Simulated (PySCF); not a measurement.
# CoF6 (-3): ligand-field states, part 2 of 3

PySCF 2.14.0. Atoms count from 0. The steps go on from the part before.

### 5 Ligand-field states: state-averaged CASSCF (polar angle and twist at [54.7356, 45]°) in water

The job: settings as JSON, then the geometry in Å.

```
{"job": {"kind": "lf", "basis": {"metal": "x2c-TZVPall", "ligand": "x2c-SVPall"}, "nevpt": true, "solvent": "water", "reuse": true}, "charge": -3, "metal": "Co", "open_shell": "d6"}
Co     0.000000     0.000000     0.000000
F      1.440798    -0.596798     1.102739
F     -0.203557     1.546166     1.102739
F     -1.237241    -0.949368     1.102739
F      1.440798     0.596798    -1.102739
F     -1.237241     0.949368    -1.102739
F     -0.203557    -1.546166    -1.102739
```

Level: state-averaged CASSCF of the metal d shell, SC-NEVPT2 on the averaged canonical orbitals, state-interaction spin-orbit coupling.

Output:

```text
basis functions 132, electrons 84, active (6e, 5o)
start from the orbitals of the previous structure
stage 1: DIIS on the effective Fock matrix, level shift 0.30
cycle   1  E = -1987.5631028120  dE = -1.988e+03  max|g| = 1.445e+00
cycle   2  E = -1988.7659516915  dE = -1.203e+00  max|g| = 2.283e-01
cycle   3  E = -1988.7997113645  dE = -3.376e-02  max|g| = 1.629e-01
cycle   4  E = -1988.8665001885  dE = -6.679e-02  max|g| = 9.879e-02
cycle   5  E = -1988.7350094795  dE =  1.315e-01  max|g| = 2.105e-01
cycle   6  E = -1988.6277208718  dE =  1.073e-01  max|g| = 3.550e-01
cycle   7  E = -1988.4686463702  dE =  1.591e-01  max|g| = 4.172e-01
cycle   8  E = -1988.5800329762  dE = -1.114e-01  max|g| = 2.915e-01
cycle   9  E = -1988.7819711637  dE = -2.019e-01  max|g| = 1.811e-01
cycle  10  E = -1988.8781301944  dE = -9.616e-02  max|g| = 5.566e-02
cycle  11  E = -1988.8699103411  dE =  8.220e-03  max|g| = 1.225e-01
cycle  12  E = -1988.8005199756  dE =  6.939e-02  max|g| = 1.827e-01
cycle  13  E = -1988.4441192153  dE =  3.564e-01  max|g| = 3.932e-01
cycle  14  E = -1987.6461313873  dE =  7.980e-01  max|g| = 8.795e-01
cycle  15  E = -1986.6249922600  dE =  1.021e+00  max|g| = 1.390e+00
stage 2: quasi-Newton rotations from the point of smallest gradient
cycle  17  E = -1988.8880464764  dE = -9.916e-03  max|g| = 5.649e-02
cycle  18  E = -1988.8896483726  dE = -1.602e-03  max|g| = 1.647e-02
cycle  19  E = -1988.8898421722  dE = -1.938e-04  max|g| = 1.087e-03
cycle  20  E = -1988.8898451028  dE = -2.931e-06  max|g| = 3.095e-04
cycle  21  E = -1988.8898454131  dE = -3.103e-07  max|g| = 1.014e-04
cycle  22  E = -1988.8898454335  dE = -2.035e-08  max|g| = 3.435e-05
cycle  23  E = -1988.8898454361  dE = -2.590e-09  max|g| = 6.830e-06
converged average energy = -1988.8898454361

 mult deg   label        CASSCF/cm-1   NEVPT2/cm-1
   5   1   5A1                 0.0           0.0
   5   2   5E                237.7         383.9
   1   1   1A1             18149.2        8260.4
   3   1   3A2             15755.5       10017.9
   3   2   3E              15930.6       10245.6
   5   2   5E              10088.9       13980.8
   3   1   3A1             19889.2       15578.7
   3   2   3E              20471.9       16349.8
   1   1   1A2             26340.4       20595.0
   1   2   1E              26494.8       20866.0
   3   2   3E              24589.2       22901.6
   3   1   3A2             24705.1       23063.6
   3   2   3E              26982.1       24745.1
   3   1   3A1             27151.4       24834.0
   3   1   3A2             29069.5       26856.8
   3   2   3E              28753.5       27320.6
   3   2   3E              29154.8       27615.6
   1   1   1A1             33516.4       30446.1
   1   2   1E              34033.2       31369.7
   3   2   3E              33939.7       32245.8
   3   1   3A1             34204.2       32564.8
   1   2   1E              37029.5       34733.5
   3   1   3A2             35082.4       34878.6
   1   1   1A1             39858.8       35754.5
   1   2   1E              39777.3       35777.1
   1   1   1A1             38402.6       36227.4
   3   2   3E              36316.0       37656.7
   3   1   3A2             36330.2       38073.1
   3   2   3E              36262.0       38104.8
   3   1   3A1             41534.5       40367.9
   3   2   3E              41698.7       40426.2
   1   1   1A2             41450.0       40517.7
   1   2   1E              42039.5       41129.3
   3   1   3A1             40349.7       41967.7
   1   1   1A2             42542.6       42628.3
   1   1   1A1             46943.5       44850.9
   3   2   3E              43950.1       46022.4
   3   1   3A2             44271.4       46429.9
   1   2   1E              47142.9       46433.0
   3   2   3E              47287.5       46996.4
   1   2   1E              47559.0       47036.9
   1   2   1E              49163.1       47419.7
   1   1   1A1             49015.5       47558.1
   1   1   1A2             57378.8       53532.3
   1   2   1E              56990.9       53743.0
   1   1   1A1             53301.6       53912.5
   1   1   1A2             60122.5       56950.3
   1   2   1E              60128.1       56990.9
   3   2   3E              66299.4       60120.0
   3   1   3A2             66340.7       60253.8
   3   1   3A2             67341.5       61361.0
   1   1   1A1             62115.7       61466.4
   1   2   1E              62064.2       61542.0
   1   1   1A1             71729.3       64286.2
   1   2   1E              71787.2       64447.5
   3   2   3E              70120.0       65651.9
   3   1   3A1             70209.3       65703.3
   3   1   3A2             73599.8       69386.9
   3   2   3E              73721.0       69542.2
   1   2   1E              80573.7       76046.7

spin-orbit levels / cm-1
      0.00  x1  5A1 0.69 5E 0.31
     23.95  x1  5A1 0.66 5E 0.33
     23.96  x1  5A1 0.66 5E 0.33
    173.31  x2  5A1 0.89 5E 0.10
    385.19  x1  5E 0.86 5A1 0.14
    385.21  x1  5E 0.86 5A1 0.14
    470.47  x1  5E 1.00
    660.32  x1  5E 0.70 5A1 0.29
    727.54  x1  5E 0.80 5A1 0.20
    727.56  x1  5E 0.80 5A1 0.20
    818.41  x1  5E 0.89 5A1 0.10
    818.45  x1  5E 0.89 5A1 0.10
    882.88  x1  5E 0.99
    886.44  x1  5E 0.98
   8038.66  x1  1A1 0.85 3E 0.09 3A2 0.06
  10136.33  x1  3A2 0.69 3E 0.30
  10136.62  x1  3A2 0.69 3E 0.30
  10150.78  x1  3A2 0.73 3E 0.26
  10260.34  x1  3E 0.98
  10260.61  x1  3E 0.98
  10683.70  x1  3E 0.70 3A2 0.29
  10683.73  x1  3E 0.70 3A2 0.29
  10807.82  x1  3E 0.99
  11408.29  x1  3E 0.64 3A2 0.20 1A1 0.15
  14193.33  x1  5E 0.99
  14194.25  x1  5E 0.99
  14201.98  x2  5E 0.99
  14212.96  x2  5E 0.99
  14221.49  x1  5E 0.99
  14224.02  x1  5E 0.99
```

Wall time 7.7 s (1 thread of Arm Neoverse V2, shared host); peak memory 0.33 GiB.

From this job:

```
             quantity     value
spin-orbit constant ζ  556 cm⁻¹
```

Powder susceptibility:

```
T (K)  χT (cm³ K/mol)  μ(eff)
    2           0.450    1.90
   20           2.997    4.90
  100           3.811    5.52
  300           3.985    5.64
```

### 6 Ligand-field states: state-averaged CASSCF (polar angle and twist at [52, 30]°) in water

The job: settings as JSON, then the geometry in Å.

```
{"job": {"kind": "lf", "basis": {"metal": "x2c-TZVPall", "ligand": "x2c-SVPall"}, "nevpt": true, "solvent": "water", "reuse": true}, "charge": -3, "metal": "Co", "open_shell": "d6"}
Co     0.000000     0.000000     0.000000
F      1.453815    -0.389549     1.175913
F     -0.389549     1.453815     1.175913
F     -1.064267    -1.064267     1.175913
F      1.453815     0.389549    -1.175913
F     -1.064267     1.064267    -1.175913
F     -0.389549    -1.453815    -1.175913
```

Method: state-averaged CASSCF of the metal d shell, SC-NEVPT2 on the averaged canonical orbitals, state-interaction spin-orbit coupling.

Output:

```text
basis functions 132, electrons 84, active (6e, 5o)
start from the orbitals of the previous structure
stage 1: DIIS on the effective Fock matrix, level shift 0.30
cycle   1  E = -1987.8038907473  dE = -1.988e+03  max|g| = 1.152e+00
cycle   2  E = -1988.7725284576  dE = -9.686e-01  max|g| = 2.389e-01
cycle   3  E = -1988.7965447165  dE = -2.402e-02  max|g| = 1.551e-01
cycle   4  E = -1988.8468632582  dE = -5.032e-02  max|g| = 9.420e-02
cycle   5  E = -1988.7649631902  dE =  8.190e-02  max|g| = 1.657e-01
cycle   6  E = -1988.6703117997  dE =  9.465e-02  max|g| = 2.959e-01
cycle   7  E = -1988.5126168376  dE =  1.577e-01  max|g| = 3.345e-01
cycle   8  E = -1988.5416654754  dE = -2.905e-02  max|g| = 3.444e-01
cycle   9  E = -1988.6622513648  dE = -1.206e-01  max|g| = 2.102e-01
cycle  10  E = -1988.8039654649  dE = -1.417e-01  max|g| = 1.345e-01
cycle  11  E = -1988.8420940611  dE = -3.813e-02  max|g| = 1.196e-01
cycle  12  E = -1988.8544240151  dE = -1.233e-02  max|g| = 7.056e-02
cycle  13  E = -1988.8351526934  dE =  1.927e-02  max|g| = 1.273e-01
cycle  14  E = -1988.5089011960  dE =  3.263e-01  max|g| = 4.850e-01
cycle  15  E = -1988.0756961300  dE =  4.332e-01  max|g| = 7.041e-01
stage 2: quasi-Newton rotations from the point of smallest gradient
cycle  17  E = -1988.8694423846  dE = -1.502e-02  max|g| = 6.871e-02
cycle  18  E = -1988.8717438291  dE = -2.301e-03  max|g| = 4.568e-02
cycle  19  E = -1988.8727602721  dE = -1.016e-03  max|g| = 2.054e-03
cycle  20  E = -1988.8727702554  dE = -9.983e-06  max|g| = 5.108e-04
cycle  21  E = -1988.8727714675  dE = -1.212e-06  max|g| = 1.654e-04
cycle  22  E = -1988.8727715144  dE = -4.694e-08  max|g| = 4.680e-05
cycle  23  E = -1988.8727715194  dE = -5.000e-09  max|g| = 1.327e-05
cycle  24  E = -1988.8727715197  dE = -2.724e-10  max|g| = 4.742e-06
converged average energy = -1988.8727715197

 mult deg   label        CASSCF/cm-1   NEVPT2/cm-1
   5   1   5A1                 0.0           0.0
   5   2   5E                 60.7         537.6
   3   1   3A2             16520.4       11395.2
   1   1   1A1             20520.1       11705.2
   3   2   3E              16943.2       11746.4
   5   2   5E               8948.4       12728.0
   3   1   3A1             19018.2       14894.0
   3   2   3E              22046.0       19108.3
   1   1   1A2             27343.9       21929.7
   1   2   1E              27712.4       22785.9
   3   2   3E              24476.8       22908.9
   3   1   3A2             24512.1       23102.7
   3   2   3E              26050.9       24148.3
   3   1   3A1             27923.4       25764.8
   3   1   3A2             28238.6       26031.9
   3   2   3E              28422.1       26745.3
   3   2   3E              29468.4       28393.7
   1   1   1A1             32508.2       28855.4
   3   2   3E              32927.0       31540.2
   1   2   1E              34731.4       33068.0
   3   1   3A1             34336.1       33646.4
   1   2   1E              36828.5       34767.3
   3   1   3A2             34482.7       34780.0
   1   1   1A1             37785.2       35738.4
   3   2   3E              35061.8       36119.9
   3   2   3E              34742.5       36523.0
   1   2   1E              39175.8       36616.0
   1   1   1A1             40175.1       36871.6
   3   1   3A2             35933.4       37359.3
   1   1   1A2             38942.4       37787.2
   3   1   3A1             39958.1       38620.8
   3   1   3A1             38940.0       40009.1
   1   2   1E              42049.7       40798.7
   3   2   3E              40897.7       41568.1
   3   2   3E              41996.4       41709.4
   1   1   1A1             44878.4       43009.8
   1   1   1A2             42833.2       43494.6
   3   2   3E              45884.1       45214.5
   3   1   3A2             42917.5       45568.5
   1   2   1E              45455.9       45714.0
   1   1   1A1             46954.7       45912.0
   1   2   1E              47734.2       45934.0
   1   2   1E              48896.3       47348.9
   1   1   1A2             55886.1       51677.4
   1   2   1E              55772.9       52680.0
   1   1   1A1             52857.8       53498.8
   1   2   1E              58472.8       55657.8
   1   1   1A2             60137.0       56957.6
   1   2   1E              59901.9       58086.5
   3   2   3E              65174.8       58881.5
   3   1   3A2             65376.6       58911.0
   1   1   1A1             61332.8       59642.2
   3   1   3A2             67054.5       61171.8
   1   1   1A1             71351.5       63904.6
   1   2   1E              71813.2       64651.3
   3   2   3E              69156.5       64671.5
   3   1   3A1             70063.6       65371.0
   3   1   3A2             71482.6       66891.5
   3   2   3E              72863.1       68478.0
   1   2   1E              78184.1       73130.3

spin-orbit levels / cm-1
      0.00  x1  5A1 0.80 5E 0.19
     12.85  x1  5A1 0.76 5E 0.24
     13.30  x1  5A1 0.76 5E 0.24
    116.63  x1  5A1 0.96 5E 0.04
    116.83  x1  5A1 0.96 5E 0.04
    326.68  x1  5E 0.84 5A1 0.16
    326.98  x1  5E 0.84 5A1 0.16
    481.75  x1  5E 1.00
    589.09  x1  5E 0.81 5A1 0.19
    731.94  x1  5E 0.91 5A1 0.08
    732.27  x1  5E 0.91 5A1 0.08
    900.24  x1  5E 0.96 5A1 0.04
    901.17  x1  5E 0.96 5A1 0.04
   1053.20  x1  5E 0.99
   1054.01  x1  5E 0.99
  10873.40  x1  1A1 0.54 3A2 0.29 3E 0.16
  11475.39  x1  3A2 0.80 3E 0.20
  11475.62  x1  3A2 0.80 3E 0.19
  11554.30  x1  3E 0.96 3A2 0.03
  11554.57  x1  3E 0.96 3A2 0.03
  11574.55  x1  3A2 0.59 3E 0.35 1A1 0.06
  12017.81  x1  3E 0.83 3A2 0.16
  12017.86  x1  3E 0.83 3A2 0.16
  12322.50  x1  3E 0.99
  12747.79  x1  5E 0.99
  12748.36  x1  5E 0.99
  12815.35  x2  5E 0.99
  12881.40  x1  5E 0.99
  12881.42  x1  5E 0.99
  12944.12  x1  5E 0.99
```

Wall time 7.7 s (1 thread of Arm Neoverse V2, shared host); peak memory 0.33 GiB.

Key values:

```
             quantity     value
spin-orbit constant ζ  555 cm⁻¹
```

Powder susceptibility:

```
T (K)  χT (cm³ K/mol)  μ(eff)
    2           0.752    2.45
   20           3.066    4.95
  100           3.590    5.36
  300           3.769    5.49
```

### 7 Ligand-field states: state-averaged CASSCF (polar angle and twist at [50, 15]°) in water

The job: settings as JSON, then the geometry in Å.

```
{"job": {"kind": "lf", "basis": {"metal": "x2c-TZVPall", "ligand": "x2c-SVPall"}, "nevpt": true, "solvent": "water", "reuse": true}, "charge": -3, "metal": "Co", "open_shell": "d6"}
Co     0.000000     0.000000     0.000000
F      1.450627    -0.190979     1.227724
F     -0.559921     1.351770     1.227724
F     -0.890706    -1.160791     1.227724
F      1.450627     0.190979    -1.227724
F     -0.890706     1.160791    -1.227724
F     -0.559921    -1.351770    -1.227724
```

Method: state-averaged CASSCF of the metal d shell, SC-NEVPT2 on the averaged canonical orbitals, state-interaction spin-orbit coupling.

Output:

```text
basis functions 132, electrons 84, active (6e, 5o)
start from the orbitals of the previous structure
stage 1: DIIS on the effective Fock matrix, level shift 0.30
cycle   1  E = -1987.9296828113  dE = -1.988e+03  max|g| = 1.051e+00
cycle   2  E = -1988.7663976989  dE = -8.367e-01  max|g| = 2.139e-01
cycle   3  E = -1988.7814041195  dE = -1.501e-02  max|g| = 1.569e-01
cycle   4  E = -1988.8353588359  dE = -5.395e-02  max|g| = 9.234e-02
cycle   5  E = -1988.7365838053  dE =  9.878e-02  max|g| = 2.133e-01
cycle   6  E = -1988.6017506077  dE =  1.348e-01  max|g| = 2.995e-01
cycle   7  E = -1988.3467161255  dE =  2.550e-01  max|g| = 4.797e-01
cycle   8  E = -1988.1867425580  dE =  1.600e-01  max|g| = 5.616e-01
cycle   9  E = -1988.0254388049  dE =  1.613e-01  max|g| = 6.622e-01
cycle  10  E = -1987.7852970934  dE =  2.401e-01  max|g| = 7.812e-01
cycle  11  E = -1987.4957046457  dE =  2.896e-01  max|g| = 8.837e-01
cycle  12  E = -1987.1281735172  dE =  3.675e-01  max|g| = 9.574e-01
cycle  13  E = -1986.7145222614  dE =  4.137e-01  max|g| = 1.325e+00
cycle  14  E = -1986.2945193574  dE =  4.200e-01  max|g| = 1.525e+00
cycle  15  E = -1986.1879163866  dE =  1.066e-01  max|g| = 1.651e+00
stage 2: quasi-Newton rotations from the point of smallest gradient
cycle  17  E = -1988.8552737787  dE = -1.991e-02  max|g| = 3.464e-02
cycle  18  E = -1988.8560040374  dE = -7.303e-04  max|g| = 2.385e-02
cycle  19  E = -1988.8563052699  dE = -3.012e-04  max|g| = 2.638e-03
cycle  20  E = -1988.8563111610  dE = -5.891e-06  max|g| = 5.212e-04
cycle  21  E = -1988.8563117218  dE = -5.607e-07  max|g| = 2.354e-04
cycle  22  E = -1988.8563117660  dE = -4.426e-08  max|g| = 4.901e-05
cycle  23  E = -1988.8563117705  dE = -4.452e-09  max|g| = 1.126e-05
cycle  24  E = -1988.8563117706  dE = -1.532e-10  max|g| = 2.439e-06
converged average energy = -1988.8563117706

 mult deg   label        CASSCF/cm-1   NEVPT2/cm-1
   5   1   5A1                 0.0           0.0
   5   2   5E                 57.9         914.3
   5   2   5E               7972.1       11606.6
   3   1   3A2             17615.2       13332.5
   3   2   3E              18317.6       13474.0
   3   1   3A1             18483.6       14536.6
   1   1   1A1             24247.5       16944.6
   3   2   3E              23546.4       22488.5
   3   2   3E              25739.5       23103.1
   3   1   3A2             24427.5       23225.5
   3   2   3E              24338.6       23653.8
   1   1   1A2             28943.2       23922.0
   3   1   3A2             27116.1       24441.3
   1   2   1E              29600.3       25569.7
   3   1   3A1             28844.1       26851.1
   3   2   3E              28778.1       26921.9
   1   1   1A1             31385.2       27086.0
   3   2   3E              30111.9       29678.0
   3   2   3E              31655.9       31439.5
   3   2   3E              33785.9       34416.9
   3   2   3E              33529.3       34469.6
   1   2   1E              35483.9       34528.4
   1   1   1A1             36241.5       34575.3
   1   1   1A2             36300.3       34796.4
   3   1   3A1             34240.3       34942.0
   1   2   1E              36596.8       34968.2
   3   1   3A2             34113.4       35261.7
   1   2   1E              37852.8       35888.5
   3   1   3A1             38682.9       36785.7
   3   1   3A2             36422.7       37714.6
   1   1   1A1             40641.1       38222.2
   3   1   3A1             37755.4       38273.9
   3   2   3E              37492.3       38315.8
   1   1   1A1             42651.5       39874.5
   3   2   3E              42146.2       40746.1
   1   2   1E              42662.6       42633.6
   3   2   3E              44355.5       43257.3
   3   1   3A2             40819.1       43599.9
   1   2   1E              48145.9       43848.4
   1   1   1A1             45004.7       44061.4
   1   2   1E              43920.8       44203.4
   1   1   1A2             43226.6       44766.8
   1   1   1A2             54293.8       49493.8
   1   2   1E              49363.4       50399.7
   1   2   1E              54278.0       51165.7
   1   2   1E              55909.5       53148.2
   1   1   1A1             52953.7       54249.9
   1   2   1E              58361.6       54545.9
   1   1   1A2             60264.7       57096.1
   3   1   3A2             64225.2       57422.4
   1   1   1A1             60486.9       57785.7
   3   2   3E              64194.8       58106.1
   3   1   3A2             66981.7       61203.8
   1   1   1A1             71642.7       64537.0
   3   2   3E              68919.6       64545.1
   3   1   3A1             69801.4       64898.7
   3   1   3A2             70105.6       65221.7
   1   2   1E              72411.7       65585.0
   3   2   3E              71880.8       67097.4
   1   2   1E              75699.6       69947.4

spin-orbit levels / cm-1
      0.00  x1  5A1 0.96 5E 0.03
      9.65  x1  5A1 0.96 5E 0.03
     11.30  x1  5A1 0.96 5E 0.03
     48.52  x1  5A1 0.99
     48.61  x1  5A1 0.99
    471.84  x1  5E 0.97
    471.94  x1  5E 0.97
    718.57  x1  5E 1.00
    740.01  x1  5E 0.97 5A1 0.03
    977.75  x1  5E 0.99
    977.89  x1  5E 0.99
   1215.23  x1  5E 0.99
   1217.17  x1  5E 0.99
   1445.27  x1  5E 1.00
   1445.45  x1  5E 0.99
  11429.48  x1  5E 0.99
  11429.60  x1  5E 0.99
  11557.53  x2  5E 0.99
  11679.40  x1  5E 0.99
  11679.48  x1  5E 0.99
  11792.87  x1  5E 1.00
  11793.03  x1  5E 0.99
  11897.03  x2  5E 0.99
  13014.70  x1  3E 0.99
  13014.73  x1  3E 0.99
  13304.62  x1  3A2 0.97
  13310.51  x1  3A2 0.76 3E 0.21
  13310.63  x1  3A2 0.76 3E 0.21
  13626.48  x1  3E 0.79 3A2 0.20
  13626.58  x1  3E 0.79 3A2 0.20
```

Run time: 7.8 s. Hardware: 1 thread of Arm Neoverse V2, shared host; peak memory 0.33 GiB.

From this job:

```
             quantity     value
spin-orbit constant ζ  554 cm⁻¹
```

Powder susceptibility:

```
T (K)  χT (cm³ K/mol)  μ(eff)
    2           0.886    2.66
   20           2.994    4.89
  100           3.245    5.09
  300           3.363    5.19
```

[end of part 2 of 3]
